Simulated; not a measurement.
# TlRh2: a trial structure relaxed, part 2 of 2

Aim: relax TlRh2 from this start, fluorite type (Fm-3m, No. 225), and see where it ends.

DFT PBE, scalar-relativistic, plane waves, PAW. The steps go on from the part before.

## 5. Results

What follows sums up all 2 parts. Changes of volume or cell count from the first structure of part 1.

Formation energies count from the elements, computed with the same settings in runs not shown here.

```
                          quantity                                                                      value
               cell (conventional)  a = 6.214 Å, b = 6.214 Å, c = 6.214 Å, α = 90.00°, β = 90.00°, γ = 90.00°
                       space group                                                            Fm-3m (No. 225)
                            volume                                                              19.99 Å³/atom
                   gap on the mesh                                                               none (metal)
formation energy from the elements                                                             +0.673 eV/atom
```

**Reading.** The space group stayed Fm-3m, and from the first guess the volume went from 17.87 to 19.99 Å³/atom. The formation energy of +0.67 eV/atom is positive, so the elements lie lower than this structure; another structure of the compound can lie lower. Spin-orbit coupling is left out for Tl.

Wall-clock times with 3 atoms in the input: PBE single point, 2.2 s; PBE cell relaxation (2 runs), 10 to 19 s each. They ran on one thread of Intel Xeon Platinum 8259CL (Skylake/Cascade Lake). The times give a sense of scale, and aren't a controlled comparison. The hosts were shared with other jobs. The program was a development build.
